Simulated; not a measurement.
# Se: which structure wins at one pressure

Which of bcc, hcp, A7, diamond, sc has the lowest enthalpy for Se at one common pressure? The runs shown use PAW.

Computed with an electronic-structure code (DFT, PBE, PAW with the program's default frozen-core files, scalar-relativistic, unless a step's input says otherwise).

## 1. The structure to begin with

The structure is cubic, space group Im-3m (No. 229). Conventional cell: a = 3.476 Å, b = 3.476 Å, c = 3.476 Å, α = 90.00°, β = 90.00°, γ = 90.00°. Se (site symmetry m-3m) has 8 Se at 3.01 Å as nearest neighbours.

Coordinates:

```cif
data_structure
_symmetry_space_group_name_H-M 'Im-3m'
_symmetry_Int_Tables_number 229
_cell_length_a 3.4760
_cell_length_b 3.4760
_cell_length_c 3.4760
_cell_angle_alpha 90.000
_cell_angle_beta 90.000
_cell_angle_gamma 90.000
_cell_volume 42.00
loop_
_atom_site_label
_atom_site_type_symbol
_atom_site_symmetry_multiplicity
_atom_site_Wyckoff_symbol
_atom_site_fract_x
_atom_site_fract_y
_atom_site_fract_z
_atom_site_occupancy
Se1 Se 2 a 0.00000 0.00000 0.00000 1
```

The file gives the conventional cell by its symmetry; the runs use the cell typed in the input.

## 2. Cell relaxed at zero pressure, PAW

The input, input.yaml:

```yaml
crystal:
  lattice:
    - [-1.7380133224, 1.7380133224, 1.7380133224]
    - [1.7380133224, -1.7380133224, 1.7380133224]
    - [1.7380133224, 1.7380133224, -1.7380133224]
  atoms:
    - { symbol: Se, position: [0.0, 0.0, 0.0] }
kpoints:
  mp_grid: { grid: [18, 18, 18] }
scf:
  occupations: { method: fermi_dirac, width: 0.05 }
hamiltonian:
  xc: pbe
  pseudopotentials: { kind: paw }
output:
  forces: true
  stress: true
  write_density: true
  write_potential: true
  elf: true
  volumetric_format: npy
relax:
  f_tol: 0.005
  max_steps: 40
  cell: {}
```

Command:

```bash
$ dft run input.yaml --threads 1 --pin off --max-ram 3584MiB --backend cpu --events-out ev --progress --plain --runs-dir out
```

The program printed:

```text
Engine: dft
Pseudopotentials: kind: paw
Pseudopotential: Se, paw, valence charge 16, recommended cutoff 420 eV (normal)
Functional definition: PBE
  parameter kappa = 0.804
  parameter beta = 0.06672455060314922
  exchange = pbe_x(kappa = kappa, mu = beta*pi^2/3)
  correlation = pbe_c(beta = beta)
Crystal: 1 atoms, lattice volume = 21.000 Å³
Basis set: ecut = 420 eV, 381 PW (Γ), exchange–correlation on 48×48×48 points (8 copies of the dense FFT grid, shifted against one another)
Bands: 12, of which v1, the nominal top of the filled ones, is band 8 counted from 1 (7 counted from 0)
Symmetry: 48 space group operations
Space group: Im-3m (ITA 229), of the structure as read, at distance tolerance 2.8e-5 Å
k-points: 195 of 5832
Non-local potential: Se, projectors of the file, l = 0: 2, l = 1: 2, l = 2: 3, l = 3: 1
PAW form: soft (Blöchl's): semilocal exchange-correlation on the pseudo side does not see the compensation charge
PAW one-centre angular grid: Se, 590 points (default); XC on 64 Gauss nodes
Initial density: superposition of atomic densities (neutral atoms: chi_scale 0, normalization atom), corrected by the library's trained network
Initial wavefunctions: pseudopotential atomic-orbital guess
Functional: x = pbe(κ = 0.804, μ = 0.2195149727645171), c = pbe(β = 0.06672455060314922)
SCF iter   1: F=—  HF=-5468.492287 eV  |F-HF|=—  |Δ(HF+E_count)|=         —  Δρ=1.22e-3  dr2=1.26e-4  ethr=1.77e-3  ⟨swp⟩=5.3  Hψ=13979  notcnv=0
preconditioner: auto → Kerker (q_TF=auto, 2.607 Å⁻¹)  [metal: Δε(μ)=0.001 eV  Ē_g=14.775 eV  σ=0.050 eV  W_gap=0.01  n_scr=12 (ndim 8)  ℏωp=19.8 eV  f_vac=0.000  D(μ)=0.65/eV (n_scr^D=0)]
SCF iter   2: F=—  HF=-5468.492478 eV  |F-HF|=—  |Δ(HF+E_count)|=   1.91e-4  Δρ=6.75e-4  dr2=2.61e-5  ethr=7.85e-7  ⟨swp⟩=2.3  Hψ=5430  notcnv=0
SCF iter   3: F=—  HF=-5468.492576 eV  |F-HF|=—  |Δ(HF+E_count)|=   9.81e-5  Δρ=2.47e-4  dr2=5.37e-6  ethr=1.63e-7  ⟨swp⟩=2.0  Hψ=3887  notcnv=0
SCF iter   4: F=—  HF=-5468.492585 eV  |F-HF|=—  |Δ(HF+E_count)|=   8.53e-6  Δρ=7.15e-5  dr2=7.19e-7  ethr=3.35e-8  ⟨swp⟩=2.3  Hψ=3676  notcnv=0
iter 5 did not close the SCF: its close was put off for the readings that it lacked (scf_convergence_deferred on its scf_iter line)
SCF iter   5: F=-5468.492585 eV  HF=-5468.492585 eV  |F-HF|=4.64e-8  |Δ(HF+E_count)|=  8.80e-10  Δρ=2.10e-5  dr2=8.49e-8  ethr=4.49e-9  ⟨swp⟩=2.0  Hψ=3819  notcnv=0
SCF iter   6: F=-5468.492585 eV  HF=-5468.492585 eV  |F-HF|=9.68e-9  |Δ(HF+E_count)|=   8.96e-9  Δρ=7.00e-6  dr2=1.27e-8  ethr=5.31e-10  ⟨swp⟩=4.5  Hψ=11927  notcnv=0
SCF 1 converged in 6 iterations: F = -5468.492585 eV  dr2 = 1.27e-8
relax step   1: F+E_penalty+E_count = -5468.49258471 eV  Δ(F+E_penalty+E_count) = +0.000e0 eV  max|allowed force component| = 0.000e0 eV/Å  Δτ_max = 0.0000 Å  P = -2.099 GPa  Ω = 21.000 Å³  (6 SCF iters, dr2 threshold 1.00e-7 eV, accepted)
Crystal: 1 atoms, lattice volume = 20.122 Å³
Initial density: handed on by an earlier stage of this run
Initial wavefunctions: those handed on with the density
iter 1 solved again at ethr=6.64e-7 eV; its pass at ethr=3.10e-3 eV (dr2=1.06e-4 eV) is discarded
SCF iter   1: F=—  HF=-5468.496490 eV  |F-HF|=—  |Δ(HF+E_count)|=         —  Δρ=7.29e-4  dr2=1.05e-4  ethr=6.64e-7  ⟨swp⟩=2.0  Hψ=17740  notcnv=0
preconditioner: auto → Kerker (q_TF=auto, 2.626 Å⁻¹)  [metal: Δε(μ)=0.033 eV  Ē_g=15.047 eV  σ=0.050 eV  W_gap=0.16  n_scr=12 (ndim 8)  ℏωp=20.3 eV  f_vac=0.000  D(μ)=0.63/eV (n_scr^D=0)]
SCF iter   2: F=—  HF=-5468.496487 eV  |F-HF|=—  |Δ(HF+E_count)|=   3.80e-6  Δρ=4.76e-4  dr2=4.55e-5  ethr=6.56e-7  ⟨swp⟩=2.0  Hψ=3892  notcnv=0
SCF iter   3: F=—  HF=-5468.496492 eV  |F-HF|=—  |Δ(HF+E_count)|=   5.20e-6  Δρ=1.75e-4  dr2=6.97e-6  ethr=2.84e-7  ⟨swp⟩=1.0  Hψ=2340  notcnv=0
SCF iter   4: F=—  HF=-5468.496491 eV  |F-HF|=—  |Δ(HF+E_count)|=   6.94e-7  Δρ=4.14e-5  dr2=1.84e-7  ethr=4.35e-8  ⟨swp⟩=2.8  Hψ=3862  notcnv=0
SCF iter   5: F=-5468.496491 eV  HF=-5468.496491 eV  |F-HF|=2.67e-9  |Δ(HF+E_count)|=   2.33e-7  Δρ=3.61e-6  dr2=1.18e-9  ethr=6.25e-10  ⟨swp⟩=7.0  Hψ=12132  notcnv=0
SCF 2 converged in 5 iterations: F = -5468.496491 eV  dr2 = 1.18e-9
  Residual-converged pass: ⟨swp⟩=1.0  Hψ=3121  notcnv=0  max |occ|·‖R‖ = 7.1e-9 eV (tolerance 1.0e-8 eV)  dr2=1.18e-9  dr2_onsite=5.66e-10  max |Δocc| = 3.9e-11
relax step   2: F+E_penalty+E_count = -5468.49649129 eV  Δ(F+E_penalty+E_count) = -3.907e-3 eV  max|allowed force component| = 0.000e0 eV/Å  Δτ_max = 0.0000 Å  P = +0.808 GPa  Ω = 20.122 Å³  energy of the carried Pulay correction = +5.654e-5 eV  (5 SCF iters, dr2 threshold 1.00e-7 eV, accepted)
Crystal: 1 atoms, lattice volume = 20.358 Å³
iter 1 solved again at ethr=5.60e-8 eV; its pass at ethr=3.10e-3 eV (dr2=8.96e-6 eV) is discarded
SCF iter   1: F=—  HF=-5468.497033 eV  |F-HF|=—  |Δ(HF+E_count)|=         —  Δρ=2.04e-4  dr2=8.28e-6  ethr=5.60e-8  ⟨swp⟩=2.6  Hψ=17701  notcnv=0
preconditioner: auto → Kerker (q_TF=auto, 2.621 Å⁻¹)  [metal: Δε(μ)=0.030 eV  Ē_g=14.970 eV  σ=0.050 eV  W_gap=0.15  n_scr=12 (ndim 8)  ℏωp=20.2 eV  f_vac=0.000  D(μ)=0.64/eV (n_scr^D=0)]
SCF iter   2: F=—  HF=-5468.497033 eV  |F-HF|=—  |Δ(HF+E_count)|=   2.41e-7  Δρ=1.33e-4  dr2=3.61e-6  ethr=5.17e-8  ⟨swp⟩=2.0  Hψ=3888  notcnv=0
SCF iter   3: F=—  HF=-5468.497033 eV  |F-HF|=—  |Δ(HF+E_count)|=   4.35e-7  Δρ=4.78e-5  dr2=5.30e-7  ethr=2.26e-8  ⟨swp⟩=1.0  Hψ=2340  notcnv=0
SCF iter   4: F=-5468.497033 eV  HF=-5468.497033 eV  |F-HF|=1.70e-8  |Δ(HF+E_count)|=   4.61e-8  Δρ=1.16e-5  dr2=1.44e-8  ethr=6.25e-10  ⟨swp⟩=4.9  Hψ=12731  notcnv=0
SCF 3 converged in 4 iterations: F = -5468.497033 eV  dr2 = 1.44e-8
relax step   3: F+E_penalty+E_count = -5468.49703341 eV  Δ(F+E_penalty+E_count) = -5.421e-4 eV  max|allowed force component| = 0.000e0 eV/Å  Δτ_max = 0.0000 Å  P = -0.044 GPa  Ω = 20.358 Å³  energy of the carried Pulay correction = +4.091e-5 eV  (4 SCF iters, dr2 threshold 1.00e-7 eV, accepted)
Basis set: ecut = 420 eV, 381 PW (Γ), exchange–correlation on 40×40×40 points (8 copies of the dense FFT grid, shifted against one another)
Initial wavefunctions: pseudopotential atomic-orbital guess (no wavefunctions were taken with the density)
iter 1 solved again at ethr=7.98e-8 eV; its pass at ethr=3.10e-3 eV (dr2=1.28e-5 eV) is discarded
SCF iter   1: F=—  HF=-5468.496996 eV  |F-HF|=—  |Δ(HF+E_count)|=         —  Δρ=1.81e-5  dr2=2.32e-8  ethr=7.98e-8  ⟨swp⟩=2.4  Hψ=19531  notcnv=0
SCF iter   2: F=—  HF=-5468.496990 eV  |F-HF|=—  |Δ(HF+E_count)|=   5.32e-6  Δρ=1.18e-5  dr2=1.53e-8  ethr=1.45e-10  ⟨swp⟩=2.0  Hψ=3920  notcnv=0
SCF iter   3: F=—  HF=-5468.496990 eV  |F-HF|=—  |Δ(HF+E_count)|=   9.46e-9  Δρ=5.64e-6  dr2=4.50e-9  ethr=9.57e-11  ⟨swp⟩=1.8  Hψ=2835  notcnv=0
SCF iter   4: F=—  HF=-5468.496990 eV  |F-HF|=—  |Δ(HF+E_count)|=   1.73e-9  Δρ=8.30e-7  dr2=1.07e-10  ethr=2.82e-11  ⟨swp⟩=2.1  Hψ=3034  notcnv=0
SCF iter   5: F=-5468.496990 eV  HF=-5468.496990 eV  |F-HF|=0.00e0  |Δ(HF+E_count)|=  6.91e-11  Δρ=1.19e-7  dr2=1.51e-12  ethr=1.00e-12  ⟨swp⟩=3.7  Hψ=10149  notcnv=0
SCF 4 converged in 5 iterations: F = -5468.496990 eV  dr2 = 1.51e-12
relax step   4: F+E_penalty+E_count = -5468.49699043 eV  Δ(F+E_penalty+E_count) = +4.298e-5 eV  max|allowed force component| = 0.000e0 eV/Å  Δτ_max = 0.0000 Å  P = -0.042 GPa  Ω = 20.358 Å³  stress off target by 4.23e-2 GPa  SCF on the basis re-selected at this cell (its energy is not comparable with the rows above)  (5 SCF iters)
basis re-selected at this cell: Δ(F+E_penalty+E_count) = +4.298e-5 eV, ΔP = +0.001 GPa vs the last step (what re-selecting the basis moved, of the pressure what is left beyond the Pulay correction that the steps carried, after the strain that the cell walked since its last selection, with what the two solves' SCF thresholds leave and, on support functions, any second-order correction that the steps lacked; it is no measure of the basis error at this ecutwfc). The dense FFT grid was sized anew with the basis: this SCF ran on 20×20×20 points, the steps before it on 24×24×24, so part of this shift can come from that change (see relax.cell in the input reference). This SCF's stress stands 4.23e-2 GPa from its target on what of the cell is left free (relax.cell.stress_tol is 5.00e-2 GPa) and its largest allowed force component is 0.00e0 eV/Å (relax.f_tol is 5.00e-3 eV/Å): within both
SCF converged after 5 iterations
Free energy (F): -5468.496990 eV
Harris-Foulkes:  -5468.496990 eV  (|F-HF|=0.00e0)
Internal energy: -5468.491687 eV  (E = F + TS)
E sigma→0 (E₀):  -5468.494339 eV
Entropy (-TS):   -0.005304 eV (-5.304 meV/atom)
Fermi energy:    11.185796 eV
--- Per-component energies (eV) ---
  E_band       = -344.298469
  E_kinetic    = 116.536071
  E_local      = -2064.674346  (includes V_loc(G=0)·N_el)
  E_nonlocal   = -593.938816
  E_hartree    = 1039.141596
  E_xc         = -103.401022
  E_vxc        = -97.155703  (∫ρ·V_xc dr)
  E_paw        = -1912.395105  (= ΣΔE_a)
  E_vpaw       = 216.651742  (= ΣTr[D̂ρ^β])
  E_aug_tail   = -0.000592  (compensation charges beyond the density's cutoff)
  E_ewald      = -1949.759473
  E_smearing   = -0.005304  (= −TS)
  E_closure    = -0.000000  (closes the sum)
  Σ components = -5468.496990   (vs F -5468.496990, Δ=0.00e0)
--- Forces (eV/Å), atoms counted from 1 ---
  atom   1  Se     0.00000000     0.00000000     0.00000000
  max |Σ_I F_I| component: 3.45e-31 eV/Å
--- Stress (GPa, compression-positive) ---
       -0.042340       0.000000       0.000000
        0.000000      -0.042340      -0.000000
       -0.000000       0.000000      -0.042340
  P = ⅓ Tr σ = -0.0423 GPa (-0.423 kbar)
--- Band table (eV; the first three rows and the last of 195) ---
  k-point 0: bands = ["-37.2904", "-37.2904", "-37.2904", "-37.2828", "-37.2828", "-4.9688", "14.0895", "14.0895", "14.0895", "22.2547", "23.6354", "23.6354"]
  k-point 1: bands = ["-37.2904", "-37.2902", "-37.2899", "-37.2829", "-37.2829", "-4.9041", "13.6709", "13.9527", "14.0656", "22.5158", "23.3388", "23.5491"]
  k-point 2: bands = ["-37.2907", "-37.2896", "-37.2885", "-37.2832", "-37.2829", "-4.7114", "12.6103", "13.5902", "13.9962", "22.2863", "22.6733", "23.9695"]
  k-point 194: bands = ["-37.2914", "-37.2914", "-37.2753", "-37.2753", "-37.2753", "0.7739", "7.9233", "7.9233", "7.9233", "15.2563", "15.2563", "34.1753"]
--- Relaxed structure (3 steps of the walk, 3 accepted, 1 SCFs on fresh bases) ---
  F+E_penalty+E_count = -5468.49699043 eV   max|allowed force component| = 0.000e0 eV/Å   (the final SCF, on the basis selected at the relaxed cell)
  cell:  # Å, volume = 20.3583 Å³
    - [-1.7201275449797793, 1.7201275449797793, 1.7201275449797793]
    - [1.7201275449797793, -1.7201275449797793, 1.7201275449797793]
    - [1.7201275449797793, 1.7201275449797793, -1.7201275449797793]
  atoms:
    - { symbol: Se, position: [0.0, 0.0, 0.0] }
```

Wall time 9.8 s (1 thread of Intel Xeon 6975P-C (Granite Rapids), shared host); peak memory 0.38 GiB.

Relaxation path:

```csv
step,energy from step 1 (eV/cell),largest force component (eV/Å),pressure (GPa),volume (Å³)
1,0.0000,0.0000,-2.10,21.00
2,-0.0039,0.0000,0.81,20.12
3,-0.0044,0.0000,-0.04,20.36
4,-0.0044,0.0000,-0.04,20.36
```

Step 1 is the start. Step 4 repeats the geometry before on a plane-wave basis chosen anew for that cell, so the energy can jump there without any move; the table keeps such jumps.

| input's cell | before | after | change |
| --- | --- | --- | --- |
| a (Å) | 3.010 | 2.979 | -1.0 % |
| b (Å) | 3.010 | 2.979 | -1.0 % |
| c (Å) | 3.010 | 2.979 | -1.0 % |
| volume (Å³/atom) | 21.00 | 20.36 | -3.1 % |

This run gives: pressure -0.04 GPa; no gap.

## 3. Volume scaled by 0.681, to set the pressure, PAW

The input, input.yaml:

```yaml
crystal:
  lattice:
    - [-1.5133626839, 1.5133626839, 1.5133626839]
    - [1.5133626839, -1.5133626839, 1.5133626839]
    - [1.5133626839, 1.5133626839, -1.5133626839]
  atoms:
    - { symbol: Se, position: [0.0, 0.0, 0.0] }
kpoints:
  mp_grid: { grid: [18, 18, 18] }
scf:
  occupations: { method: fermi_dirac, width: 0.05 }
hamiltonian:
  xc: pbe
  pseudopotentials: { kind: paw }
output:
  forces: true
  stress: true
  eigenvalues: true
```

Command:

```bash
$ dft run input.yaml --threads 1 --pin off --max-ram 3584MiB --backend cpu --events-out ev --progress --plain --runs-dir out
```

The program printed, cut to the lines that bear on the results:

```text
[...]
[... 3 set-up lines as earlier in the session ...]
[...]
Crystal: 1 atoms, lattice volume = 13.864 Å³
Basis set: ecut = 420 eV, 249 PW (Γ), exchange–correlation on 36×36×36 points (8 copies of the dense FFT grid, shifted against one another)
Bands: 12, of which v1, the nominal top of the filled ones, is band 8 counted from 1 (7 counted from 0)
[...]
  atom   1  Se     0.00000000    -0.00000000    -0.00000000
[...]
--- Stress (GPa, compression-positive) ---
       66.031352      -0.000000       0.000000
       -0.000000      66.031352      -0.000000
        0.000000       0.000000      66.031352
  P = ⅓ Tr σ = 66.0314 GPa (660.314 kbar)
--- Band table (eV; the first three rows and the last of 195) ---
  k-point 0: bands = ["-29.8118", "-29.8118", "-29.8118", "-29.7712", "-29.7712", "-1.1081", "24.8355", "24.8355", "24.8355", "32.9216", "32.9216", "32.9216"]
[...]
```

Wall time 1.5 s (1 thread of Intel Xeon 6975P-C (Granite Rapids), shared host); peak memory 0.32 GiB.

Read from it: pressure 66.03 GPa; no gap.

## 4. Bcc relaxed under pressure, PAW

input.yaml, as its differences from that of step 3:

```diff
@@ -18 +18,5 @@
   eigenvalues: true
+relax:
+  f_tol: 0.005
+  max_steps: 40
+  cell: { p_target: 66.0, stress_tol: 0.033 }
```

Command:

```bash
$ dft run input.yaml --threads 1 --pin off --max-ram 3584MiB --backend cpu --events-out ev --progress --plain --runs-dir out
```

The program printed:

```text
[... 8 set-up lines as earlier in the session ...]
Crystal: 1 atoms, lattice volume = 13.864 Å³
Basis set: ecut = 420 eV, 249 PW (Γ), exchange–correlation on 36×36×36 points (8 copies of the dense FFT grid, shifted against one another)
Bands: 12, of which v1, the nominal top of the filled ones, is band 8 counted from 1 (7 counted from 0)
[... 1 set-up line as earlier in the session ...]
Space group: Im-3m (ITA 229), of the structure as read, at distance tolerance 2.4e-5 Å
k-points: 195 of 5832
[... 6 set-up lines as earlier in the session ...]
SCF iter   1: F=—  HF=-5467.554672 eV  |F-HF|=—  |Δ(HF+E_count)|=         —  Δρ=3.55e-3  dr2=6.80e-4  ethr=1.77e-3  ⟨swp⟩=5.8  Hψ=13984  notcnv=0
preconditioner: auto → none  [metal: Δε(μ)=0.007 eV  Ē_g=17.916 eV  σ=0.050 eV  W_gap=0.04  n_scr=0 (ndim 8)  ℏωp=24.4 eV  f_vac=0.000  D(μ)=0.49/eV (n_scr^D=0)]
SCF iter   2: F=—  HF=-5467.554728 eV  |F-HF|=—  |Δ(HF+E_count)|=   5.60e-5  Δρ=1.81e-3  dr2=1.82e-4  ethr=4.25e-6  ⟨swp⟩=1.7  Hψ=4347  notcnv=0
SCF iter   3: F=—  HF=-5467.554797 eV  |F-HF|=—  |Δ(HF+E_count)|=   6.88e-5  Δρ=2.88e-4  dr2=9.00e-6  ethr=1.14e-6  ⟨swp⟩=2.0  Hψ=3752  notcnv=0
SCF iter   4: F=—  HF=-5467.554776 eV  |F-HF|=—  |Δ(HF+E_count)|=   2.15e-5  Δρ=7.82e-5  dr2=7.34e-7  ethr=5.62e-8  ⟨swp⟩=2.0  Hψ=3861  notcnv=0
iter 5 did not close the SCF: its close was put off for the readings that it lacked (scf_convergence_deferred on its scf_iter line)
SCF iter   5: F=-5467.554775 eV  HF=-5467.554775 eV  |F-HF|=1.28e-8  |Δ(HF+E_count)|=   1.19e-6  Δρ=1.37e-5  dr2=1.58e-8  ethr=4.59e-9  ⟨swp⟩=2.0  Hψ=3877  notcnv=0
SCF iter   6: F=-5467.554775 eV  HF=-5467.554775 eV  |F-HF|=3.82e-11  |Δ(HF+E_count)|=   6.26e-9  Δρ=5.95e-7  dr2=4.84e-11  ethr=9.90e-11  ⟨swp⟩=2.9  Hψ=8451  notcnv=0
SCF 1 converged in 6 iterations: F = -5467.554775 eV  dr2 = 4.84e-11
relax step   1: F+E_penalty+E_count = -5467.55477454 eV  Δ(F+E_penalty+E_count) = +0.000e0 eV  max|allowed force component| = 0.000e0 eV/Å  Δτ_max = 0.0000 Å  P = +66.031 GPa  Ω = 13.864 Å³  (6 SCF iters, dr2 threshold 1.00e-7 eV, accepted)
[... 2 set-up lines as earlier in the session ...]
iter 1 solved again at ethr=4.84e-8 eV; its pass at ethr=3.10e-3 eV (dr2=7.74e-6 eV) is discarded
SCF iter   1: F=—  HF=-5467.554778 eV  |F-HF|=—  |Δ(HF+E_count)|=         —  Δρ=5.57e-7  dr2=4.09e-11  ethr=4.84e-8  ⟨swp⟩=2.7  Hψ=19784  notcnv=0
eigensolver tolerance schedule: the retry pair's looser diagonalisation over-reported the residual by 189496.94 of it (diagonalisation noise at an unbounded share of the residual, at the tolerance the schedule requests for it); recorded, not acted on — ethr = c·dr2/N_el stays at c = 1.0e-1
preconditioner: auto → none  [metal: Δε(μ)=0.008 eV  Ē_g=17.914 eV  σ=0.050 eV  W_gap=0.04  n_scr=0 (ndim 8)  ℏωp=24.4 eV  f_vac=0.000  D(μ)=0.49/eV (n_scr^D=0)]
SCF iter   2: F=—  HF=-5467.554775 eV  |F-HF|=—  |Δ(HF+E_count)|=   3.68e-6  Δρ=4.19e-7  dr2=2.13e-11  ethr=1.00e-12  ⟨swp⟩=3.1  Hψ=4890  notcnv=0
SCF iter   3: F=-5467.554775 eV  HF=-5467.554775 eV  |F-HF|=3.64e-12  |Δ(HF+E_count)|=  2.91e-11  Δρ=1.88e-7  dr2=3.91e-12  ethr=1.00e-12  ⟨swp⟩=4.0  Hψ=10542  notcnv=0
SCF 2 converged in 3 iterations: F = -5467.554775 eV  dr2 = 3.91e-12
relax step   2: F+E_penalty+E_count = -5467.55477454 eV  Δ(F+E_penalty+E_count) = -5.457e-12 eV  max|allowed force component| = 0.000e0 eV/Å  Δτ_max = 0.0000 Å  P = +66.031 GPa  Ω = 13.864 Å³  stress off target by 3.14e-2 GPa  SCF on the basis re-selected at this cell (its energy is not comparable with the rows above)  (3 SCF iters)
basis re-selected at this cell: Δ(F+E_penalty+E_count) = -5.457e-12 eV, ΔP = +0.000 GPa vs the last step (what re-selecting the basis moved, of the pressure what is left beyond the Pulay correction that the steps carried, after the strain that the cell walked since its last selection, with what the two solves' SCF thresholds leave and, on support functions, any second-order correction that the steps lacked; it is no measure of the basis error at this ecutwfc). This SCF's stress stands 3.14e-2 GPa from its target on what of the cell is left free (relax.cell.stress_tol is 3.30e-2 GPa) and its largest allowed force component is 0.00e0 eV/Å (relax.f_tol is 5.00e-3 eV/Å): within both
SCF converged after 3 iterations
Free energy (F): -5467.554775 eV
Harris-Foulkes:  -5467.554775 eV  (|F-HF|=3.64e-12)
Internal energy: -5467.550924 eV  (E = F + TS)
E sigma→0 (E₀):  -5467.552849 eV
Entropy (-TS):   -0.003851 eV (-3.851 meV/atom)
Fermi energy:    19.391071 eV
--- Per-component energies (eV) ---
  E_band       = -230.405150
  E_kinetic    = 125.351166
  E_local      = -1650.061055  (includes V_loc(G=0)·N_el)
  E_nonlocal   = -593.758202
  E_hartree    = 886.489529
  E_xc         = -107.487364
  E_vxc        = -102.618242  (∫ρ·V_xc dr)
  E_paw        = -1911.936851  (= ΣΔE_a)
  E_vpaw       = 217.702625  (= ΣTr[D̂ρ^β])
  E_aug_tail   = -0.000615  (compensation charges beyond the density's cutoff)
  E_ewald      = -2216.147531
  E_smearing   = -0.003851  (= −TS)
  E_closure    = 0.000000  (closes the sum)
  Σ components = -5467.554775   (vs F -5467.554775, Δ=0.00e0)
--- Forces (eV/Å), atoms counted from 1 ---
  atom   1  Se     0.00000000    -0.00000000     0.00000000
  max |Σ_I F_I| component: 8.15e-30 eV/Å
--- Stress (GPa, compression-positive) ---
       66.031364      -0.000000      -0.000000
        0.000000      66.031364       0.000000
       -0.000000       0.000000      66.031364
  P = ⅓ Tr σ = 66.0314 GPa (660.314 kbar)
--- Band table (eV; the first three rows and the last of 195) ---
  k-point 0: bands = ["-29.8118", "-29.8118", "-29.8118", "-29.7712", "-29.7712", "-1.1081", "24.8355", "24.8355", "24.8355", "32.9216", "32.9216", "32.9216"]
  k-point 1: bands = ["-29.8121", "-29.8110", "-29.8096", "-29.7716", "-29.7713", "-1.0112", "24.1614", "24.5245", "24.7702", "32.4271", "32.6804", "33.4151"]
  k-point 2: bands = ["-29.8132", "-29.8088", "-29.8035", "-29.7729", "-29.7716", "-0.7211", "22.4749", "23.7697", "24.5805", "31.4242", "31.6650", "34.7215"]
  k-point 194: bands = ["-29.8142", "-29.8142", "-29.7471", "-29.7471", "-29.7471", "10.2903", "14.3451", "14.3451", "14.3451", "21.3211", "21.3211", "47.4705"]
--- Relaxed structure (1 steps of the walk, 1 accepted, 1 SCFs on fresh bases) ---
  F+E_penalty+E_count = -5467.55477454 eV   max|allowed force component| = 0.000e0 eV/Å   (the final SCF, on the basis selected at the relaxed cell)
  cell:  # Å, volume = 13.8640 Å³
    - [-1.5133626839, 1.5133626839, 1.5133626839]
    - [1.5133626839, -1.5133626839, 1.5133626839]
    - [1.5133626839, 1.5133626839, -1.5133626839]
  atoms:
    - { symbol: Se, position: [0.0, 0.0, 0.0] }
```

It took 4.2 s on 1 thread of Intel Xeon 6975P-C (Granite Rapids), shared host; peak memory 0.34 GiB.

Step by step:

```csv
step,energy from step 1 (eV/cell),largest force component (eV/Å),pressure (GPa),volume (Å³)
1,0.0000,0.0000,66.03,13.86
2,0.0000,0.0000,66.03,13.86
```

Step 1 is the start. Step 2 repeats the geometry before on a plane-wave basis chosen anew for that cell, so the energy can jump there without any move; the table keeps such jumps.

| input's cell | before | after | change |
| --- | --- | --- | --- |
| a (Å) | 2.621 | 2.621 | -0.0 % |
| b (Å) | 2.621 | 2.621 | -0.0 % |
| c (Å) | 2.621 | 2.621 | -0.0 % |
| volume (Å³/atom) | 13.86 | 13.86 | -0.0 % |

Result: pressure 66.03 GPa; no gap.

(Part 1 of 4 ends here.)
